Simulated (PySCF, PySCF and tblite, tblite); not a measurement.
# Al(py)H3 (C5H8AlN): a path driven as rotation about a bond, and NMR exchange, part 3 of 3

PySCF and tblite. Atoms count from 0. The steps go on from the part before.

## 17. Single-point energy, minimum 2: PBE0/IGLO-II

What the job is given:

```
{"job": {"kind": "sp", "xc": "PBE0", "basis": "IGLO-II", "pop": false}, "charge": 0, "multiplicity": 1}
Al    -0.017132    -0.074770    -2.557462
N      0.083054     0.094652    -0.573670
C      0.790685     0.945840     0.149934
C      0.759355     0.933447     1.534414
C     -0.041452    -0.003926     2.169254
C     -0.779739    -0.892886     1.398783
C     -0.683225    -0.803219     0.023260
H      1.389678     1.644967    -0.416968
H      1.346952     1.638770     2.100191
H     -0.090324    -0.042721     3.247161
H     -1.413029    -1.635107     1.857938
H     -1.221160    -1.454160    -0.655820
H      0.476693    -1.569494    -2.669354
H      0.961320     1.086700    -2.963667
H     -1.572562     0.140197    -2.715837
```

Output:

```text
coarse grid: 13080 points
cycle   1  E = -492.1325632772  dE =  1.015e+00  |g| = 2.910e-01  |ddm| = 3.201e+00
cycle   2  E = -492.1451758526  dE = -1.261e-02  |g| = 2.164e-01  |ddm| = 4.920e-01
cycle   3  E = -492.1544025598  dE = -9.227e-03  |g| = 8.547e-02  |ddm| = 1.800e-01
cycle   4  E = -492.1561097283  dE = -1.707e-03  |g| = 2.280e-02  |ddm| = 7.502e-02
cycle   5  E = -492.1562267372  dE = -1.170e-04  |g| = 1.248e-02  |ddm| = 2.621e-02
cycle   6  E = -492.1562603550  dE = -3.362e-05  |g| = 2.251e-03  |ddm| = 7.583e-03
cycle   7  E = -492.1562614301  dE = -1.075e-06  |g| = 5.187e-04  |ddm| = 1.695e-03
final grid: 121904 points
cycle   8  E = -492.1521614480  dE = -7.331e-05  |g| = 5.783e-03  |ddm| = 2.391e-02
cycle   9  E = -492.1521612599  dE =  1.881e-07  |g| = 5.836e-03  |ddm| = 8.454e-03
cycle  10  E = -492.1521694772  dE = -8.217e-06  |g| = 8.142e-04  |ddm| = 4.408e-03
cycle  11  E = -492.1521695676  dE = -9.039e-08  |g| = 4.648e-04  |ddm| = 6.924e-04
cycle  12  E = -492.1521696137  dE = -4.607e-08  |g| = 8.191e-05  |ddm| = 3.293e-04
cycle  13  E = -492.1521696150  dE = -1.296e-09  |g| = 4.252e-05  |ddm| = 8.877e-05
cycle  14  E = -492.1521696155  dE = -4.787e-10  |g| = 4.550e-06  |ddm| = 3.148e-05
converged SCF energy = -492.1521696155
```

Wall time 20 s (1 thread of Intel Xeon Platinum 8375C at 2.90GHz, shared host); peak memory 0.66 GiB.

In short: HOMO -7.12 eV, LUMO -2.05 eV; dipole 7.03 D.

**Single-point energy, saddle of leg 3: PBE0/IGLO-II**

What the job is given:

```
{"job": {"kind": "sp", "xc": "PBE0", "basis": "IGLO-II", "pop": false}, "charge": 0, "multiplicity": 1}
Al    -0.001859     0.012759    -2.557706
N      0.098229    -0.060508    -0.566839
C      0.674299     0.927477     0.099696
C      0.624643     1.012916     1.479327
C     -0.056841     0.026649     2.178318
C     -0.666233    -0.999549     1.470305
C     -0.562246    -1.000293     0.091052
H      1.186460     1.653145    -0.518281
H      1.106650     1.828396     1.994700
H     -0.113618     0.058236     3.256055
H     -1.208528    -1.780949     1.978518
H     -1.005715    -1.764452    -0.533598
H     -0.105288    -1.527926    -2.868346
H      1.356834     0.750805    -2.857997
H     -1.326786     0.863296    -2.645204
```

Output:

```text
coarse grid: 13080 points
cycle   1  E = -492.1343823836  dE =  1.005e+00  |g| = 2.904e-01  |ddm| = 3.197e+00
cycle   2  E = -492.1470014926  dE = -1.262e-02  |g| = 2.152e-01  |ddm| = 4.963e-01
cycle   3  E = -492.1561138277  dE = -9.112e-03  |g| = 8.578e-02  |ddm| = 1.801e-01
cycle   4  E = -492.1578395215  dE = -1.726e-03  |g| = 2.375e-02  |ddm| = 7.640e-02
cycle   5  E = -492.1579693776  dE = -1.299e-04  |g| = 1.246e-02  |ddm| = 2.660e-02
cycle   6  E = -492.1580023989  dE = -3.302e-05  |g| = 2.248e-03  |ddm| = 7.397e-03
cycle   7  E = -492.1580034754  dE = -1.076e-06  |g| = 5.061e-04  |ddm| = 1.706e-03
final grid: 121904 points
cycle   8  E = -492.1538051562  dE = -7.197e-05  |g| = 5.866e-03  |ddm| = 2.654e-02
cycle   9  E = -492.1538048030  dE =  3.532e-07  |g| = 5.988e-03  |ddm| = 8.636e-03
cycle  10  E = -492.1538133798  dE = -8.577e-06  |g| = 9.120e-04  |ddm| = 4.517e-03
cycle  11  E = -492.1538135028  dE = -1.231e-07  |g| = 4.796e-04  |ddm| = 7.540e-04
cycle  12  E = -492.1538135530  dE = -5.017e-08  |g| = 8.411e-05  |ddm| = 3.461e-04
cycle  13  E = -492.1538135544  dE = -1.396e-09  |g| = 4.153e-05  |ddm| = 8.866e-05
cycle  14  E = -492.1538135549  dE = -4.511e-10  |g| = 4.055e-06  |ddm| = 3.019e-05
converged SCF energy = -492.1538135549
```

It took 18 s on 1 thread of Intel Xeon Platinum 8375C at 2.90GHz, shared host; peak memory 0.67 GiB.

This run: HOMO -7.13 eV, LUMO -2.05 eV; dipole 7.06 D.

## 18. Second level: PBE0/IGLO-II + D3(BJ)

What the job is given:

```
{"job": {"charge": 0, "mult": 1, "kind": "pathvar", "smiles": "[H][Al]([H])([H])<-[n]1ccccc1", "motion": "rotation", "what": "turn of a flat ligand about its bond to the metal", "atoms": [0, 1], "drives": [{"terms": [["t", [12, 0, 1, 2], 0.16666666666666666], ["t", [12, 0, 1, 6], 0.16666666666666666], ["t", [13, 0, 1, 2], 0.16666666666666666], ["t", [13, 0, 1, 6], 0.16666666666666666], ["t", [14, 0, 1, 2], 0.16666666666666666], ["t", [14, 0, 1, 6], 0.16666666666666666]], "by": 180, "n": 12}], "study": "path", "level": {"kind": "nmr", "xc": "PBE0", "basis": "IGLO-II", "wide": true}, "fields": [80, 250, 500], "first": 4, "seed": 5}, "charge": 0, "multiplicity": 1}
Al    -0.057192    -0.048152    -2.554321
N      0.117843     0.039738    -0.570397
C      1.152111     0.437526     0.151402
C      1.121303     0.440834     1.535913
C     -0.033215     0.011402     2.172790
C     -1.112449    -0.405200     1.404303
C     -0.987446    -0.371903     0.028528
H      2.014920     0.756689    -0.416706
H      1.978540     0.770948     2.100659
H     -0.092571     0.001174     3.250802
H     -2.025831    -0.746061     1.865197
H     -1.776285    -0.676395    -0.649121
H      1.365714     0.482292    -2.961008
H     -1.304926     0.906392    -2.703795
H     -0.364919    -1.591284    -2.676157
```

Output:

```text
stationary points (kcal/mol above the start)
  n  kind          group   xTB      DFT    lowest mode
  0  minimum      Cs       0.00     0.00      59.9
  1  saddle       Cs       0.27    -1.01     -67.1
  2  intermediate Cs       0.00    -0.01      59.9
  3  saddle       Cs       0.27    -1.02     -66.9
  4  intermediate Cs       0.00     0.03      59.9
  5  saddle       Cs       0.27    -1.01     -67.1
  6  minimum      Cs       0.00     0.00      60.1

GFN2-xTB energies: T/K, barrier G, reaction G (kcal/mol), k forward, k back (1/s)
 150.00     0.33     0.00   6.94e+11   6.99e+11
 200.00     0.43     0.00   9.41e+11   9.47e+11
 250.00     0.55     0.00   1.15e+12   1.16e+12
 298.15     0.67     0.00   1.33e+12   1.34e+12
 350.00     0.82     0.00    1.5e+12   1.51e+12
 400.00     0.97     0.00   1.64e+12   1.65e+12
 500.00     1.29     0.00    1.9e+12    1.9e+12

PBE0/pcSseg-1 + D3(BJ) energies: T/K, barrier G, reaction G (kcal/mol), k forward, k back (1/s)
 150.00    -0.91     0.00   4.51e+13   4.54e+13
 200.00    -0.81     0.00   2.15e+13   2.17e+13
 250.00    -0.69     0.00   1.41e+13   1.42e+13
 298.15    -0.56     0.00   1.09e+13   1.09e+13
 350.00    -0.42     0.00   8.97e+12   9.01e+12
 400.00    -0.27     0.00   7.87e+12    7.9e+12
 500.00     0.05     0.00   6.63e+12   6.66e+12

PBE0/IGLO-II + D3(BJ) energies: T/K, barrier G, reaction G (kcal/mol), k forward, k back (1/s)
 150.00    -0.95     0.00   5.19e+13   5.23e+13
 200.00    -0.85     0.00   2.39e+13   2.41e+13
 250.00    -0.73     0.00   1.54e+13   1.54e+13
 298.15    -0.61     0.00   1.17e+13   1.17e+13
 350.00    -0.46     0.00   9.53e+12   9.58e+12
 400.00    -0.31     0.00    8.3e+12   8.33e+12
 500.00     0.01     0.00   6.92e+12   6.95e+12
```

Wall time 4.2 min (1 thread of Intel Xeon Platinum 8375C at 2.90GHz, shared host); peak memory 0.87 GiB. This counts the runs that the step sums up.

Barriers by level (kcal/mol; entropies in cal/(mol K)). Zero-point and thermal terms come from xTB in every row. ΔG‡ leaves symmetry out; the rate counts equivalent paths (a factor of 2) and all 3 saddles; effective ΔG‡, where given, is the barrier that would give that rate by Eyring's equation alone:

```csv
level,ΔE‡,with zero-point,ΔH‡,ΔS‡,ΔG‡ (298 K),ΔE of reaction,k at 298 K (1/s),effective ΔG‡
GFN2-xTB,0.27,0.16,-0.33,-3.4,0.67,0.00,1.3e+12,0.91
PBE0/pcSseg-1 + D3(BJ),-0.97,-1.08,-1.57,-3.4,-0.56,0.00,–,–
PBE0/IGLO-II + D3(BJ),-1.01,-1.12,-1.61,-3.4,-0.61,0.00,–,–
```

Where the barrier is not positive, the rates in the log have no meaning.

## 19. What came out

The summary covers parts 1 to 3.

```
                              quantity                                                      value
                    barrier (GFN2-xTB)                                           ΔE‡ 0.3 kcal/mol
xTB's saddle at PBE0/pcSseg-1 + D3(BJ)  -1.0 kcal/mol from the start, -1.1 with zero-point energy
```

No rate or coalescence follows from it.
